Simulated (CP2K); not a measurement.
# C3H7FSi (SMILES C=C[SiH](C)F): PM3

What is the vertical electron affinity of C3H7FSi at PM3? 

The calculation is run with CP2K 2026.2.

5 further runs of the same task are left out: 1 that didn't finish, 4 set aside as unsound or not needed.

## Step 1: Starting point

C3H7FSi: 12 atoms, total charge 0, spin state singlet. SMILES: `C=C[SiH](C)F`. The shape comes from a force field and isn't a relaxed structure. This is one conformer, not always the lowest.

Bond lengths: C1–C2 1.339 Å, C2–Si3 1.806 Å, Si3–C4 1.911 Å, Si3–F5 1.611 Å, C1–H6 1.029 Å, C1–H7 1.109 Å, C2–H8 1.096 Å, Si3–H9 1.536 Å, C4–H10 1.042 Å, C4–H11 1.139 Å, C4–H12 1.068 Å. Some angles: C1–C2–Si3 124.7°, C2–Si3–C4 114.7°, C2–Si3–F5 108.2°, C4–Si3–F5 105.1°, C1–C2–H8 124.6°, Si3–C2–H8 110.7°, C2–C1–H6 126.2°, C2–C1–H7 116.0°, C2–Si3–H9 111.5°, C4–Si3–H9 109.0°.

## Step 2: A single-point energy at PM3

mol.inp reads:

```
&GLOBAL
 PROJECT_NAME mol
 RUN_TYPE ENERGY
 PRINT_LEVEL MEDIUM
&END

&FORCE_EVAL
 METHOD QUICKSTEP
 &DFT
  CHARGE 0
  MULTIPLICITY 1
  &QS
   METHOD PM3
   EPS_DEFAULT 1.0E-10
   &SE
    &COULOMB
     CUTOFF [angstrom] 50
     RC_RANGE [angstrom] 0
    &END
    &EXCHANGE
     CUTOFF [angstrom] 50
     RC_RANGE [angstrom] 0
    &END
   &END
  &END
  &POISSON
   PERIODIC NONE
   POISSON_SOLVER ANALYTIC
  &END
  # SCF settings
  &SCF
   SCF_GUESS ATOMIC
   EPS_SCF 1.0E-06
   MAX_SCF 30
   &OT ON
    MINIMIZER DIIS
    PRECONDITIONER FULL_SINGLE_INVERSE
   &END
   &OUTER_SCF
    EPS_SCF 1.0E-06
    MAX_SCF 8
   &END
  &END
  &PRINT
   &MOMENTS
    PERIODIC F
    REFERENCE COM
    MAX_MOMENT 1
   &END
   &MO_CUBES
    NLUMO 1
    NHOMO -1
    WRITE_CUBE F
   &END
   &HIRSHFELD OFF
   &END
  &END
 &END
 # structure
 &SUBSYS
  # box in angstrom
  &CELL
   ABC [angstrom] 15.6 13.7 13.1
   PERIODIC NONE
  &END
  &COORD
   C     -2.003500    -0.526400    -0.133800
   C     -1.161100     0.480700    -0.397200
   Si     0.437300     0.720200     0.409100
   C      1.769200    -0.567800    -0.058300
   F      1.036100     2.136100    -0.070900
   H     -1.890800    -1.236300     0.602100
   H     -2.962700    -0.516000    -0.690600
   H     -1.330400     1.251200    -1.157400
   H      0.295600     0.760500     1.938300
   H      2.666500    -0.395800     0.443500
   H      1.347900    -1.574100     0.269900
   H      1.873000    -0.587500    -1.120600
  &END
  &TOPOLOGY
   &CENTER_COORDINATES
   &END
  &END
 &END
&END
```

Command:

```sh
$ OMP_NUM_THREADS=1 cp2k.psmp -i mol.inp > mol.out 2>&1
```

What it wrote:

```text
CP2K| version string:                                       CP2K version 2026.2
[...]
 GLOBAL| Method name                                                        CP2K
[...]
 GLOBAL| Run type                                                         ENERGY
[...]
                             - Atoms:                                         12
[...]
                             - Spherical basis functions:                     27
[...]
 Number of electrons:                                                         30
[...]
     1 OT DIIS     0.80E-01    0.0     0.26294390       -29.8638644450 -2.99E+01
[...]
    13 OT DIIS     0.80E-01    0.0     0.00000091       -35.9280741218 -2.39E-10
  *** SCF run converged in    13 steps ***
  Core-core repulsion energy [eV]:                           1928.26985031432173
  Core Hamiltonian energy [eV]:                             -1566.01218007340844
  Two-electron integral energy [eV]:                        -2679.82057279274386
  Electronic energy [eV]:                                   -2905.92246646978037
  Total energy [eV]:                                         -977.65261615545865
  Atomic reference energy [eV]:                               974.07473196981221
  Heat of formation [kcal/mol]:                               -82.50797593718589
[...]
 SE_DIPOLE| Moment [Debye]          0.66244244       1.48508690      -0.14565690
 SE_DIPOLE| Derivative [a.u.]       0.00000000       0.00000000       0.00000000
 *** WARNING in qs_scf_post_se.F:140 :: Printing of MO cube files not ***
 *** implemented for Semi-Empirical method.                           ***
 ENERGY| Total FORCE_EVAL ( QS ) energy [hartree]            -35.928074121812941
[...]
```

It took 0.93 s on 1 thread of Arm Neoverse N1, shared host; peak memory 0.14 GiB.

## Step 3: The doublet anion at the same level

molecule.inp reads:

```
&FORCE_EVAL
  METHOD QUICKSTEP
  &DFT
    CHARGE -1
    MULTIPLICITY 2
    UKS T
    &QS
      METHOD PM3
      EPS_DEFAULT 1.0E-10
      &SE
        &COULOMB
          CUTOFF [angstrom] 50
          RC_RANGE [angstrom] 0
        &END COULOMB
        &EXCHANGE
          CUTOFF [angstrom] 50
          RC_RANGE [angstrom] 0
        &END EXCHANGE
      &END SE
    &END QS
    # isolated system
    &POISSON
      PERIODIC NONE
      POISSON_SOLVER ANALYTIC
    &END POISSON
    # SCF settings
    &SCF
      SCF_GUESS ATOMIC
      EPS_SCF 1.0E-06
      MAX_SCF 40
      &OT
        MINIMIZER DIIS
        PRECONDITIONER FULL_ALL
      &END OT
      &OUTER_SCF
        EPS_SCF 1.0E-06
        MAX_SCF 10
      &END OUTER_SCF
    &END SCF
    &PRINT
      &MOMENTS
        PERIODIC F
        REFERENCE COM
        MAX_MOMENT 1
      &END MOMENTS
      &MO_CUBES
        NLUMO 5
        NHOMO -1
        WRITE_CUBE F
      &END MO_CUBES
      &HIRSHFELD OFF
      &END HIRSHFELD
    &END PRINT
  &END DFT
  # atoms, cell and kinds
  &SUBSYS
    &CELL
      ABC 15.6 13.7 13.1
      PERIODIC NONE
    &END CELL
    &COORD
      C     -2.003500    -0.526400    -0.133800
      C     -1.161100     0.480700    -0.397200
      Si     0.437300     0.720200     0.409100
      C      1.769200    -0.567800    -0.058300
      F      1.036100     2.136100    -0.070900
      H     -1.890800    -1.236300     0.602100
      H     -2.962700    -0.516000    -0.690600
      H     -1.330400     1.251200    -1.157400
      H      0.295600     0.760500     1.938300
      H      2.666500    -0.395800     0.443500
      H      1.347900    -1.574100     0.269900
      H      1.873000    -0.587500    -1.120600
    &END COORD
    &TOPOLOGY
      &CENTER_COORDINATES
      &END CENTER_COORDINATES
    &END TOPOLOGY
  &END SUBSYS
&END FORCE_EVAL

&GLOBAL
  PROJECT molecule
  RUN_TYPE ENERGY
  PRINT_LEVEL MEDIUM
&END GLOBAL
```

Command:

```sh
$ OMP_NUM_THREADS=1 cp2k.psmp -i molecule.inp -o molecule.out
```

What it wrote:

```text
CP2K| version string:                                       CP2K version 2026.2
[...]
 GLOBAL| Method name                                                        CP2K
[...]
 GLOBAL| Run type                                                         ENERGY
[...]
                             - Atoms:                                         12
[...]
                             - Spherical basis functions:                     27
[...]
 Number of electrons:                                                         16
[...]
     1 OT DIIS     0.15E+00    0.0     0.15985075       -30.0193947219 -3.00E+01
[...]
     4 OT DIIS     0.15E+00    0.0     0.00000095       -35.9168411034 -2.82E-09
  *** SCF run converged in     4 steps ***
  Core-core repulsion energy [eV]:                           1928.26985031432173
  Core Hamiltonian energy [eV]:                             -1587.51914456959730
  Two-electron integral energy [eV]:                        -2636.19531184942980
  Electronic energy [eV]:                                   -2905.61680049431197
  Total energy [eV]:                                         -977.34695017999047
  Atomic reference energy [eV]:                               974.07473196981221
  Heat of formation [kcal/mol]:                               -75.45915053084157
[...]
 SE_DIPOLE| Moment [Debye]         -0.40284253      -0.05580995       0.85089699
 SE_DIPOLE| Derivative [a.u.]       0.00000000       0.00000000       0.00000000
 *** WARNING in qs_scf_post_se.F:140 :: Printing of MO cube files not ***
 *** implemented for Semi-Empirical method.                           ***
 ENERGY| Total FORCE_EVAL ( QS ) energy [hartree]            -35.916841103415955
[...]
```

It took 2.4 s on 1 thread of Arm Neoverse N1, shared host; peak memory 0.14 GiB.

## Step 4: Results

At PM3:

```
                                         quantity           value
                    singlet C3H7FSi: total energy    -35.92807 Eh
                   singlet C3H7FSi: dipole moment          1.63 D
               singlet C3H7FSi: heat of formation  -82.5 kcal/mol
                      doublet anion: total energy    -35.91684 Eh
                 doublet anion: heat of formation  -75.5 kcal/mol
vertical electron affinity (to the doublet anion)       -0.306 eV
```

In words: The anion lies 0.31 eV (29.5 kJ/mol) above the neutral: the electron isn't bound at this level.
